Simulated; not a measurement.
**Mo2Rh: a trial structure relaxed**

Where does Mo2Rh go from the start given, AlB2 type (P6/mmm, No. 191)?

Program: an electronic-structure code. Level of theory: DFT r2SCAN, scalar-relativistic, plane waves, PAW. These are calculated values, not measurements.

### 1 The structure to begin with

It takes space group P6/mmm (No. 191, hexagonal). Conventional cell: a = 3.625 Å, b = 3.625 Å, c = 3.914 Å, α = 90.00°, β = 90.00°, γ = 120.00°. Mo (site symmetry -6m2) has 3 Mo at 2.09 Å as nearest neighbours. Rh (site symmetry 6/mmm) is surrounded by 12 Mo at 2.87 Å.

Coordinates:

```xyz
3
Lattice="3.6253 0.0000 0.0000 -1.8126 3.1396 0.0000 0.0000 0.0000 3.9143" Properties=species:S:1:pos:R:3 pbc="T T T"
Mo    0.0000    2.0931    1.9572
Mo    1.8126    1.0465    1.9572
Rh    0.0000    0.0000    0.0000
```

### 2 Probe: one point at the start

The input, input.yaml:

```yaml
crystal:
  lattice:
    - [3.6252729896, 0.0, 0.0]
    - [-1.8126364948, 3.1395785046, 0.0]
    - [0.0, 0.0, 3.914331301]
  atoms:
    - { symbol: Mo, position: [0.3333333333, 0.6666666667, 0.5] }
    - { symbol: Mo, position: [0.6666666667, 0.3333333333, 0.5] }
    - { symbol: Rh, position: [0.0, 0.0, 0.0] }
basis:
  ecutwfc: 500
kpoints:
  mp_grid: { grid: [6, 6, 6] }
hamiltonian:
  xc: r2scan
scf:
  occupations: { method: gaussian, width: 0.1 }
  lower_state_search: "off"
output:
  forces: true
  stress: true
  eigenvalues: true
```

On the command line:

```console
> dft run input.yaml --threads 1 --pin off --max-ram 2560MiB --backend cpu --events-out ev --progress --plain --runs-dir out
```

Log, shortened:

```text
Warning: RAYON_NUM_THREADS=1 ignored (pool sized by the plan → 1); use --threads N
[...]
Pseudopotentials: kind: paw
Pseudopotential: Mo, paw, valence charge 14, recommended cutoff 500 eV (meta_gga), Mo.paw
Pseudopotential: Rh, paw, valence charge 17, recommended cutoff 500 eV (meta_gga), Rh.paw
Functional definition: r2SCAN
[...]
Crystal: 3 atoms, lattice volume = 44.552 Å³
Basis set: ecut = 500 eV, 1143 PW (Γ), exchange–correlation on 108×108×120 points (64 copies of the dense FFT grid, shifted against one another)
Bands: 27, of which v1, the nominal top of the filled ones, is band 23 counted from 1 (22 counted from 0)
Symmetry: 24 space group operations
[...]
SCF converged after 8 iterations
Free energy (F): -16345.355135 eV
[...]
E sigma→0 (E₀):  -16345.348547 eV
Entropy (-TS):   -0.013178 eV (-4.393 meV/atom)
Fermi energy:    21.090146 eV
[...]
--- Forces (eV/Å), atoms counted from 1 ---
  atom   1  Mo     0.00000000    -0.00000000     0.00000000
  atom   2  Mo     0.00000000     0.00000000    -0.00000000
  atom   3  Rh    -0.00000000     0.00000000     0.00000000
[...]
--- Stress (GPa, compression-positive) ---
       84.543685      -0.000000       0.000000
        0.000000      84.543685       0.000000
        0.000000       0.000000      -6.718500
  P = ⅓ Tr σ = 54.1230 GPa (541.230 kbar)
--- Band table (eV; the first three rows and the last of 28) ---
[...]
```

Run time: 5.3 s. Hardware: 1 thread of Arm Neoverse V2, shared host; peak memory 0.42 GiB.

From the probe: pressure 54.1 GPa, largest force 0.00 eV/Å, gap on this mesh none (metal). With stress or forces this large, a rough relaxation on a coarse mesh goes ahead of the careful one.

(Part 1 of 3 ends here.)
